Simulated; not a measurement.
**Rb2Ag: a trial structure relaxed**

Where does Rb2Ag go from the start given, anti-fluorite type (Fm-3m, No. 225)?

Program: an electronic-structure code. Level of theory: DFT r2SCAN, scalar-relativistic, plane waves, PAW. These are calculated values, not measurements.

### 1 The structure to begin with

Symmetry: Fm-3m, No. 225, cubic system. The conventional cell has a = 7.355 Å, b = 7.355 Å, c = 7.355 Å, α = 90.00°, β = 90.00°, γ = 90.00°. Around Rb (site symmetry -43m) lie 4 Ag at 3.19 Å. Around Ag (site symmetry m-3m) lie 8 Rb at 3.19 Å.

Structure file:

```xyz
3
Lattice="0.0000 3.6777 3.6777 3.6777 0.0000 3.6777 3.6777 3.6777 0.0000" Properties=species:S:1:pos:R:3 pbc="T T T"
Rb    1.8389    1.8389    1.8389
Rb    5.5166    5.5166    5.5166
Ag    0.0000    0.0000    0.0000
```

### 2 Probe: one point at the start

input.yaml

```yaml
crystal:
  lattice:
    - [0.0, 3.6777487397, 3.6777487397]
    - [3.6777487397, 0.0, 3.6777487397]
    - [3.6777487397, 3.6777487397, 0.0]
  atoms:
    - { symbol: Rb, position: [0.25, 0.25, 0.25] }
    - { symbol: Rb, position: [0.75, 0.75, 0.75] }
    - { symbol: Ag, position: [0.0, 0.0, 0.0] }
basis:
  ecutwfc: 500
kpoints:
  mp_grid: { grid: [4, 4, 4] }
hamiltonian:
  xc: r2scan
scf:
  occupations: { method: gaussian, width: 0.1 }
  lower_state_search: "off"
output:
  forces: true
  stress: true
  eigenvalues: true
```

Run with:

```console
dft run input.yaml --threads 1 --pin off --max-ram 2560MiB --backend cpu --events-out ev --progress --plain --runs-dir out
```

The program printed (excerpt; [...] marks lines left out):

```text
[...]
SCF converged after 6 iterations
Free energy (F): -14158.423064 eV
[...]
E sigma→0 (E₀):  -14158.412232 eV
Entropy (-TS):   -0.021664 eV (-7.221 meV/atom)
Fermi energy:    8.410282 eV
[...]
--- Forces (eV/Å), atoms counted from 1 ---
  atom   1  Rb     0.00000000     0.00000000     0.00000000
  atom   2  Rb     0.00000000     0.00000000     0.00000000
  atom   3  Ag    -0.00000000    -0.00000000    -0.00000000
[...]
--- Stress (GPa, compression-positive) ---
        8.765237       0.000000      -0.000000
        0.000000       8.765237       0.000000
        0.000000      -0.000000       8.765237
  P = ⅓ Tr σ = 8.7652 GPa (87.652 kbar)
--- Band table (eV; the first three rows and the last of 8) ---
  k-point 0: bands = ["-86.9309", "-49.5412", "-49.5412", "-49.5412", "-21.2513", "-21.0335", "-5.1014", "-5.1014", "-5.1014", "-4.4669", "-4.4669", "-4.4669", "2.9547", "2.9547", "3.1505", "3.1505", "3.1505", "4.4017", "9.2028", "9.2028", "9.2028", "11.4972", "11.4972"]
[...]
```

Run time: 4.5 s. Hardware: 1 thread of Arm Neoverse V1, shared host; peak memory 0.58 GiB.

From the probe: pressure 8.8 GPa, largest force 0.00 eV/Å, gap on this mesh none (metal). Stress or forces are large, so a loose relaxation on a coarse mesh comes first.

### 3 Rough relaxation on the coarse mesh

input.yaml, as its differences from that of step 2:

```diff
@@ -22 +22,6 @@
   eigenvalues: true
+relax:
+  adjacent_minimum: "off"
+  f_tol: 0.04
+  max_steps: 70
+  cell: { stress_tol: 0.4 }
```

Run with:

```console
dft run input.yaml --threads 1 --pin off --max-ram 2560MiB --backend cpu --events-out ev --progress --plain --runs-dir out
```

The program printed:

```text
Warning: RAYON_NUM_THREADS=1 ignored (pool sized by the plan → 1); use --threads N
Engine: dft, aarch64-unknown-linux-gnu
Pseudopotentials: kind: paw
Pseudopotential: Rb, paw, valence charge 9, recommended cutoff 500 eV (meta_gga), Rb.paw
Pseudopotential: Ag, paw, valence charge 19, recommended cutoff 500 eV (meta_gga), Ag.paw
Functional definition: r2SCAN
  parameter k0 = 0.174
  parameter k1 = 0.065
  parameter a1 = 4.9479
  exchange = r2scan_x(k0 = k0, k1 = k1, a1 = a1)
  correlation = r2scan_c
Crystal: 3 atoms, lattice volume = 99.489 Å³
Basis set: ecut = 500 eV, 2565 PW (Γ), exchange–correlation on 160×160×160 points (64 copies of the dense FFT grid, shifted against one another)
Bands: 23, of which v1, the nominal top of the filled ones, is band 19 counted from 1 (18 counted from 0)
Symmetry: 48 space group operations
Space group: Fm-3m (ITA 225), of the structure as read, at distance tolerance 4.6e-5 Å
k-points: 8 of 64
Non-local potential: Rb, projectors of the file, l = 0: 3, l = 1: 2, l = 2: 2
Non-local potential: Ag, projectors of the file, l = 0: 3, l = 1: 2, l = 2: 2, l = 3: 1
PAW form: soft (Blöchl's): semilocal exchange-correlation on the pseudo side does not see the compensation charge
PAW frozen core: Rb, regenerated for the run's functional (the file was generated under x = pbe(κ = 0.804, μ = 0.2195149727645171), c = pbe(β = 0.06672455060314922))
PAW frozen core: Ag, regenerated for the run's functional (the file was generated under x = pbe(κ = 0.804, μ = 0.2195149727645171), c = pbe(β = 0.06672455060314922))
PAW one-centre angular grid: Rb, 302 points (default); XC on 160 Gauss nodes
PAW one-centre angular grid: Ag, 590 points (default); XC on 160 Gauss nodes
Initial density: superposition of atomic densities (neutral atoms: chi_scale 0, normalization atom), corrected by the library's trained network
Initial wavefunctions: pseudopotential atomic-orbital guess
Functional: x = r2scan, c = r2scan; τ floored in thin density (d = 2e-4 eV/Å³)
SCF iter   1: F=-14158.408897 eV  HF=-14158.373840 eV  |F-HF|=3.51e-2  |Δ(HF+E_count)|=         —  Δρ=4.54e-3  dr2=1.84e-2  dr2_τ=1.17e-2  ethr=1.77e-3  ⟨swp⟩=6.2  Hψ=900  notcnv=0
preconditioner: auto → none  [insulator: Δε(μ)=0.161 eV  Ē_g=11.003 eV  σ=0.100 eV  W_gap=0.70  n_scr=14 (ndim 8)  ℏωp=18.6 eV  f_vac=0.000  D(μ)=4.24/eV (n_scr^D=26)  ε∞_Penn≈3.9]
SCF iter   2: F=-14158.419240 eV  HF=-14158.423576 eV  |F-HF|=4.34e-3  |Δ(HF+E_count)|=   4.97e-2  Δρ=3.65e-3  dr2=7.30e-3  dr2_τ=9.63e-4  ethr=4.96e-5  ⟨swp⟩=3.0  Hψ=453  notcnv=0  defer=2
SCF iter   3: F=-14158.422893 eV  HF=-14158.422649 eV  |F-HF|=2.44e-4  |Δ(HF+E_count)|=   9.27e-4  Δρ=1.54e-3  dr2=9.76e-4  dr2_τ=8.74e-5  ethr=1.97e-5  ⟨swp⟩=2.0  Hψ=320  notcnv=0  defer=2
SCF iter   4: F=-14158.423073 eV  HF=-14158.423043 eV  |F-HF|=3.04e-5  |Δ(HF+E_count)|=   3.94e-4  Δρ=2.39e-4  dr2=3.03e-5  dr2_τ=3.87e-6  ethr=2.64e-6  ⟨swp⟩=2.0  Hψ=267  notcnv=0  defer=2
SCF iter   5: F=-14158.423063 eV  HF=-14158.423059 eV  |F-HF|=3.29e-6  |Δ(HF+E_count)|=   1.67e-5  Δρ=4.36e-5  dr2=2.89e-6  dr2_τ=2.14e-7  ethr=8.18e-8  ⟨swp⟩=2.0  Hψ=284  notcnv=0  defer=2
SCF iter   6: F=-14158.423064 eV  HF=-14158.423064 eV  |F-HF|=1.73e-7  |Δ(HF+E_count)|=   4.08e-6  Δρ=9.82e-6  dr2=6.84e-8  dr2_τ=1.40e-8  ethr=2.70e-10  ⟨swp⟩=6.6  Hψ=1146  notcnv=0
SCF 1 converged in 6 iterations: F = -14158.423064 eV  dr2 = 6.84e-8
relax step   1: F+E_penalty+E_count = -14158.42306369 eV  Δ(F+E_penalty+E_count) = +0.000e0 eV  max|allowed force component| = 3.701e-17 eV/Å  Δτ_max = 0.0000 Å  P = +8.765 GPa  Ω = 99.489 Å³  (6 SCF iters, dr2 threshold 1.00e-7 eV, accepted)
Crystal: 3 atoms, lattice volume = 114.760 Å³
Basis set: ecut = 500 eV, 2891 PW (Γ), exchange–correlation on 160×160×160 points (64 copies of the dense FFT grid, shifted against one another)
Initial density: handed on by an earlier stage of this run
Initial wavefunctions: those handed on with the density
iter 1 solved again at ethr=4.31e-4 eV; its pass at ethr=3.10e-3 eV (dr2=1.60e-1 eV) is discarded
SCF iter   1: F=-14158.870208 eV  HF=-14158.092889 eV  |F-HF|=7.77e-1  |Δ(HF+E_count)|=         —  Δρ=1.15e-2  dr2=1.73e-1  dr2_τ=6.01e-1  ethr=4.31e-4  ⟨swp⟩=1.0  Hψ=1075  notcnv=0
preconditioner: auto → Kerker (q_TF=auto, 2.259 Å⁻¹)  [metal: Δε(μ)=0.094 eV  Ē_g=10.764 eV  σ=0.100 eV  W_gap=0.42  n_scr=14 (ndim 8)  ℏωp=17.3 eV  f_vac=0.000  D(μ)=4.26/eV (n_scr^D=26)]
SCF iter   2: F=-14159.028397 eV  HF=-14159.036265 eV  |F-HF|=7.87e-3  |Δ(HF+E_count)|=   9.43e-1  Δρ=5.08e-3  dr2=1.80e-2  dr2_τ=3.09e-3  ethr=4.31e-4  ⟨swp⟩=3.0  Hψ=429  notcnv=0
preconditioner: auto → none  [insulator: Δε(μ)=0.136 eV  Ē_g=10.715 eV  σ=0.100 eV  W_gap=0.64  n_scr=14 (ndim 8)  ℏωp=17.3 eV  f_vac=0.000  D(μ)=4.76/eV (n_scr^D=50)  ε∞_Penn≈3.6]
SCF iter   3: F=-14159.031004 eV  HF=-14159.032480 eV  |F-HF|=1.48e-3  |Δ(HF+E_count)|=   3.79e-3  Δρ=2.76e-3  dr2=4.20e-3  dr2_τ=5.75e-4  ethr=4.87e-5  ⟨swp⟩=1.2  Hψ=282  notcnv=0
SCF iter   4: F=-14159.032104 eV  HF=-14159.032142 eV  |F-HF|=3.73e-5  |Δ(HF+E_count)|=   3.39e-4  Δρ=5.25e-4  dr2=1.79e-4  dr2_τ=1.37e-5  ethr=1.13e-5  ⟨swp⟩=2.0  Hψ=361  notcnv=0
SCF iter   5: F=-14159.032148 eV  HF=-14159.032147 eV  |F-HF|=6.61e-7  |Δ(HF+E_count)|=   5.42e-6  Δρ=9.76e-5  dr2=5.55e-6  dr2_τ=8.68e-7  ethr=4.83e-7  ⟨swp⟩=2.0  Hψ=331  notcnv=0
SCF iter   6: F=-14159.032150 eV  HF=-14159.032150 eV  |F-HF|=7.34e-8  |Δ(HF+E_count)|=   2.74e-6  Δρ=1.53e-5  dr2=1.41e-7  dr2_τ=2.37e-8  ethr=8.11e-10  ⟨swp⟩=6.6  Hψ=1061  notcnv=0
SCF 2 converged in 6 iterations: F = -14159.032150 eV  dr2 = 1.41e-7
relax step   2: F+E_penalty+E_count = -14159.03214988 eV  Δ(F+E_penalty+E_count) = -6.091e-1 eV  max|allowed force component| = 8.095e-17 eV/Å  Δτ_max = 0.0000 Å  P = +4.554 GPa  Ω = 114.760 Å³  energy of the carried Pulay correction = -2.740e-3 eV  (6 SCF iters, dr2 threshold 3.00e-7 eV, accepted)
Crystal: 3 atoms, lattice volume = 131.475 Å³
Basis set: ecut = 500 eV, 3383 PW (Γ), exchange–correlation on 160×160×160 points (64 copies of the dense FFT grid, shifted against one another)
iter 1 solved again at ethr=3.96e-4 eV; its pass at ethr=3.10e-3 eV (dr2=1.47e-1 eV) is discarded
SCF iter   1: F=-14159.215524 eV  HF=-14158.484223 eV  |F-HF|=7.31e-1  |Δ(HF+E_count)|=         —  Δρ=1.03e-2  dr2=1.60e-1  dr2_τ=5.35e-1  ethr=3.96e-4  ⟨swp⟩=1.0  Hψ=1061  notcnv=0
preconditioner: auto → LDOS  [insulator: Δε(μ)=0.168 eV  Ē_g=10.578 eV  σ=0.100 eV  W_gap=0.74  n_scr=26 (ndim 8)  ℏωp=16.2 eV  f_vac=0.041  D(μ)=3.13/eV (n_scr^D=14)  ε∞_Penn≈3.3  β→1.0]
SCF iter   2: F=-14158.964425 eV  HF=-14159.538066 eV  |F-HF|=5.74e-1  |Δ(HF+E_count)|=    1.05e0  Δρ=2.35e-2  dr2=6.52e-1  dr2_τ=2.96e-2  ethr=3.96e-4  ⟨swp⟩=2.9  Hψ=464  notcnv=0  recentre
SCF iter   3: F=-14159.364383 eV  HF=-14159.367812 eV  |F-HF|=3.43e-3  |Δ(HF+E_count)|=   1.70e-1  Δρ=2.34e-3  dr2=7.01e-3  dr2_τ=2.00e-4  ethr=3.96e-4  ⟨swp⟩=2.1  Hψ=463  notcnv=0  defer=2
SCF iter   4: F=-14159.365341 eV  HF=-14159.365640 eV  |F-HF|=2.99e-4  |Δ(HF+E_count)|=   2.17e-3  Δρ=6.32e-4  dr2=1.41e-3  dr2_τ=6.34e-5  ethr=1.90e-5  ⟨swp⟩=2.9  Hψ=430  notcnv=0  defer=2
SCF iter   5: F=-14159.365687 eV  HF=-14159.365915 eV  |F-HF|=2.28e-4  |Δ(HF+E_count)|=   2.75e-4  Δρ=4.91e-4  dr2=6.31e-4  dr2_τ=1.60e-5  ethr=3.82e-6  ⟨swp⟩=2.4  Hψ=252  notcnv=0  defer=2
SCF iter   6: F=-14159.365784 eV  HF=-14159.365920 eV  |F-HF|=1.37e-4  |Δ(HF+E_count)|=   5.40e-6  Δρ=4.72e-4  dr2=3.38e-4  dr2_τ=4.94e-6  ethr=1.70e-6  ⟨swp⟩=2.4  Hψ=262  notcnv=0  defer=2
SCF iter   7: F=-14159.365852 eV  HF=-14159.365870 eV  |F-HF|=1.71e-5  |Δ(HF+E_count)|=   5.07e-5  Δρ=1.75e-4  dr2=5.28e-5  dr2_τ=8.78e-7  ethr=9.15e-7  ⟨swp⟩=2.9  Hψ=365  notcnv=0  defer=2
SCF iter   8: F=-14159.365836 eV  HF=-14159.365835 eV  |F-HF|=1.10e-6  |Δ(HF+E_count)|=   3.47e-5  Δρ=2.54e-5  dr2=1.94e-6  dr2_τ=1.51e-8  ethr=1.43e-7  ⟨swp⟩=3.0  Hψ=344  notcnv=0  defer=2
SCF iter   9: F=-14159.365836 eV  HF=-14159.365837 eV  |F-HF|=4.76e-7  |Δ(HF+E_count)|=   1.74e-6  Δρ=3.27e-5  dr2=1.34e-6  dr2_τ=2.66e-8  ethr=5.24e-9  ⟨swp⟩=2.1  Hψ=333  notcnv=0  defer=2
SCF iter  10: F=-14159.365836 eV  HF=-14159.365836 eV  |F-HF|=1.55e-9  |Δ(HF+E_count)|=   1.39e-7  Δρ=5.79e-6  dr2=4.43e-8  dr2_τ=3.78e-9  ethr=8.11e-10  ⟨swp⟩=3.6  Hψ=771  notcnv=0
SCF 3 converged in 10 iterations: F = -14159.365836 eV  dr2 = 4.43e-8
relax step   3: F+E_penalty+E_count = -14159.36583647 eV  Δ(F+E_penalty+E_count) = -3.337e-1 eV  max|allowed force component| = 9.329e-17 eV/Å  Δτ_max = 0.0000 Å  P = +2.119 GPa  Ω = 131.475 Å³  energy of the carried Pulay correction = -5.328e-3 eV  (10 SCF iters, dr2 threshold 3.00e-7 eV, accepted)
[... 15 lines left out ...]
relax step   4: F+E_penalty+E_count = -14159.51027333 eV  Δ(F+E_penalty+E_count) = -1.444e-1 eV  max|allowed force component| = 4.780e-17 eV/Å  Δτ_max = 0.0000 Å  P = +0.597 GPa  Ω = 149.787 Å³  energy of the carried Pulay correction = -7.774e-3 eV  (10 SCF iters, dr2 threshold 3.00e-7 eV, accepted)
[... 14 lines left out ...]
relax step   5: F+E_penalty+E_count = -14159.52888111 eV  Δ(F+E_penalty+E_count) = -1.861e-2 eV  max|allowed force component| = 5.647e-17 eV/Å  Δτ_max = 0.0000 Å  P = -0.031 GPa  Ω = 161.855 Å³  energy of the carried Pulay correction = -9.204e-3 eV  (9 SCF iters, dr2 threshold 3.00e-7 eV, accepted)
Basis set: ecut = 500 eV, 4111 PW (Γ), exchange–correlation on 180×180×180 points (64 copies of the dense FFT grid, shifted against one another)
Initial wavefunctions: pseudopotential atomic-orbital guess (no wavefunctions were taken with the density)
iter 1 solved again at ethr=4.92e-7 eV; its pass at ethr=3.10e-3 eV (dr2=1.82e-4 eV) is discarded
SCF iter   1: F=-14159.546074 eV  HF=-14159.535688 eV  |F-HF|=1.04e-2  |Δ(HF+E_count)|=         —  Δρ=1.03e-3  dr2=2.24e-4  dr2_τ=1.06e-3  ethr=4.92e-7  ⟨swp⟩=3.1  Hψ=1447  notcnv=0
preconditioner: auto → LDOS  [insulator: Δε(μ)=0.140 eV  Ē_g=10.305 eV  σ=0.100 eV  W_gap=0.65  n_scr=26 (ndim 8)  ℏωp=14.6 eV  f_vac=0.104  D(μ)=3.46/eV (n_scr^D=14)  ε∞_Penn≈3.0  β→1.0]
SCF iter   2: F=-14159.546204 eV  HF=-14159.546203 eV  |F-HF|=9.15e-7  |Δ(HF+E_count)|=   1.05e-2  Δρ=8.13e-5  dr2=7.85e-6  dr2_τ=1.73e-6  ethr=4.92e-7  ⟨swp⟩=2.1  Hψ=389  notcnv=0
SCF iter   3: F=-14159.546216 eV  HF=-14159.546216 eV  |F-HF|=1.82e-7  |Δ(HF+E_count)|=   1.32e-5  Δρ=1.50e-5  dr2=3.47e-7  dr2_τ=9.91e-8  ethr=2.12e-8  ⟨swp⟩=2.0  Hψ=333  notcnv=0
SCF iter   4: F=-14159.546118 eV  HF=-14159.546118 eV  |F-HF|=9.66e-9  |Δ(HF+E_count)|=   9.78e-5  Δρ=6.15e-6  dr2=5.56e-8  dr2_τ=6.42e-9  ethr=9.38e-10  ⟨swp⟩=2.0  Hψ=301  notcnv=0
SCF iter   5: F=-14159.546118 eV  HF=-14159.546118 eV  |F-HF|=2.62e-8  |Δ(HF+E_count)|=   4.15e-8  Δρ=4.55e-6  dr2=3.74e-8  dr2_τ=2.21e-9  ethr=1.50e-10  ⟨swp⟩=2.0  Hψ=333  notcnv=0
SCF iter   6: F=-14159.546118 eV  HF=-14159.546118 eV  |F-HF|=6.42e-10  |Δ(HF+E_count)|=   1.99e-9  Δρ=1.08e-6  dr2=3.63e-9  dr2_τ=6.18e-11  ethr=1.01e-10  ⟨swp⟩=2.0  Hψ=235  notcnv=0
SCF iter   7: F=-14159.546118 eV  HF=-14159.546118 eV  |F-HF|=1.80e-10  |Δ(HF+E_count)|=   1.71e-9  Δρ=4.36e-7  dr2=5.03e-10  dr2_τ=3.87e-12  ethr=5.19e-12  ⟨swp⟩=5.1  Hψ=636  notcnv=0
SCF 6 converged in 7 iterations: F = -14159.546118 eV  dr2 = 5.03e-10
relax step   6: F+E_penalty+E_count = -14159.54611811 eV  Δ(F+E_penalty+E_count) = -1.724e-2 eV  max|allowed force component| = 5.339e-17 eV/Å  Δτ_max = 0.0000 Å  P = +0.011 GPa  Ω = 161.855 Å³  stress off target by 1.07e-2 GPa  SCF on the basis re-selected at this cell (its energy is not comparable with the rows above)  (7 SCF iters)
basis re-selected at this cell: Δ(F+E_penalty+E_count) = -1.724e-2 eV, ΔP = +0.042 GPa vs the last step (what re-selecting the basis moved, of the pressure what is left beyond the Pulay correction that the steps carried, after the strain that the cell walked since its last selection, with what the two solves' SCF thresholds leave and, on support functions, any second-order correction that the steps lacked; it is no measure of the basis error at this ecutwfc). The dense FFT grid was sized anew with the basis: this SCF ran on 45×45×45 points, the steps before it on 40×40×40, so part of this shift can come from that change (see relax.cell in the input reference). This SCF's stress stands 1.07e-2 GPa from its target on what of the cell is left free (relax.cell.stress_tol is 4.00e-1 GPa) and its largest allowed force component is 5.34e-17 eV/Å (relax.f_tol is 4.00e-2 eV/Å): within both
SCF converged after 7 iterations
Free energy (F): -14159.546118 eV
Harris-Foulkes:  -14159.546118 eV  (|F-HF|=1.80e-10)
Internal energy: -14159.528786 eV  (E = F + TS)
E sigma→0 (E₀):  -14159.537452 eV
Entropy (-TS):   -0.017332 eV (-5.777 meV/atom)
Fermi energy:    4.286502 eV
--- Per-component energies (eV) ---
  E_band       = -701.995375
  E_kinetic    = 913.667637
  E_local      = -5551.398364  (includes V_loc(G=0)·N_el)
  E_nonlocal   = 425.949200
  E_hartree    = 2270.200464
  E_xc         = -425.081888
  E_vxc        = -562.527967  (∫ρ·V_xc dr)
  E_paw        = -9192.959703  (= ΣΔE_a)
  E_vpaw       = -504.580630  (= ΣTr[D̂ρ^β])
  E_aug_tail   = 0.000058  (compensation charges beyond the density's cutoff)
  E_vtau       = 36.492061  (kinetic-family band-sum trace: ∫τ·v_τ [+ j·A + Jᵃ·Aᵃ] dr)
  E_ewald      = -2599.103025
  E_core_change = -0.803166  (= ΣΔE_core)
  E_smearing   = -0.017332  (= −TS)
  E_closure    = -0.000000  (closes the sum)
  Σ components = -14159.546118   (vs F -14159.546118, Δ=0.00e0)
--- Forces (eV/Å), atoms counted from 1 ---
  atom   1  Rb    -0.00000000     0.00000000     0.00000000
  atom   2  Rb     0.00000000    -0.00000000    -0.00000000
  atom   3  Ag    -0.00000000     0.00000000     0.00000000
  max |Σ_I F_I| component: 2.31e-18 eV/Å
--- Stress (GPa, compression-positive) ---
        0.010705       0.000000       0.000000
        0.000000       0.010705       0.000000
        0.000000       0.000000       0.010705
  P = ⅓ Tr σ = 0.0107 GPa (0.107 kbar)
--- Band table (eV; the first three rows and the last of 8) ---
  k-point 0: bands = ["-90.2423", "-52.8590", "-52.8590", "-52.8590", "-25.4697", "-25.4387", "-9.0778", "-9.0778", "-9.0778", "-8.9167", "-8.9167", "-8.9167", "-0.2433", "-0.2433", "-0.2372", "-0.2372", "-0.2372", "1.0123", "5.5688", "5.5688", "5.5688", "6.8082", "7.3327"]
  k-point 1: bands = ["-90.2423", "-52.8590", "-52.8590", "-52.8590", "-25.4651", "-25.4432", "-9.0601", "-9.0558", "-9.0558", "-8.9502", "-8.9420", "-8.9420", "-0.2541", "-0.2409", "-0.2409", "-0.2392", "-0.2392", "1.4049", "4.5782", "5.7976", "5.7976", "7.3797", "7.3797"]
  k-point 2: bands = ["-90.2423", "-52.8590", "-52.8590", "-52.8590", "-25.4541", "-25.4540", "-9.0170", "-9.0089", "-9.0008", "-9.0008", "-9.0004", "-9.0004", "-0.2724", "-0.2439", "-0.2439", "-0.2357", "-0.2357", "1.9680", "3.8730", "6.0606", "6.0606", "7.5370", "7.5370"]
  k-point 7: bands = ["-90.2423", "-52.8590", "-52.8590", "-52.8590", "-25.4539", "-25.4539", "-9.1286", "-9.1214", "-9.0033", "-9.0033", "-8.8890", "-8.8859", "-0.2656", "-0.2656", "-0.2455", "-0.2423", "-0.2286", "2.2660", "4.7582", "4.7582", "5.1092", "6.6861", "8.0465"]
--- Relaxed structure (5 steps of the walk, 5 accepted, 1 SCFs on fresh bases) ---
  F+E_penalty+E_count = -14159.54611811 eV   max|allowed force component| = 5.339e-17 eV/Å   (the final SCF, on the basis selected at the relaxed cell)
  cell:  # Å, volume = 161.8555 Å³
    - [2.0699948652293043e-33, 4.3254618099797035, 4.3254618099797035]
    - [4.3254618099797035, -9.362745879100346e-34, 4.3254618099797035]
    - [4.3254618099797035, 4.3254618099797035, -1.3884888789640483e-33]
  atoms:
    - { symbol: Rb, position: [0.25, 0.25, 0.25] }
    - { symbol: Rb, position: [0.75, 0.75, 0.75] }
    - { symbol: Ag, position: [1.0655247907467363e-34, -8.073259506681756e-35, -2.065590720628486e-34] }
```

It took 36 s on 1 thread of Arm Neoverse V1, shared host; peak memory 0.75 GiB.

The steps of the relaxation:

| step | E - E(step 1) (eV/cell) | largest force component (eV/Å) | pressure (GPa) | volume (Å³) |
| --- | --- | --- | --- | --- |
| 1 | 0.0000 | 0.0000 | 8.77 | 99.49 |
| 2 | -0.6091 | 0.0000 | 4.55 | 114.76 |
| 3 | -0.9428 | 0.0000 | 2.12 | 131.47 |
| 4 | -1.0872 | 0.0000 | 0.60 | 149.79 |
| 5 | -1.1058 | 0.0000 | -0.03 | 161.86 |
| 6 | -1.1231 | 0.0000 | 0.01 | 161.86 |

Step 1 is the start. Step 6 repeats the geometry before it on a plane-wave basis chosen anew for that cell, so its energy need not be comparable with the rows above.

Lengths and angles in the start's conventional setting:

|  | before | after | change |
| --- | --- | --- | --- |
| a (Å) | 7.355 | 8.651 | +17.6 % |
| b (Å) | 7.355 | 8.651 | +17.6 % |
| c (Å) | 7.355 | 8.651 | +17.6 % |
| volume (Å³/atom) | 33.16 | 53.95 | +62.7 % |
| shortest distance (Å) | 3.185 | 3.746 | +17.6 % |
| space group (0.01 Å) | Fm-3m | Fm-3m | same |

The run keeps the 48 symmetry operations of the start, so it could not have lowered the symmetry.

[end of part 1 of 2]
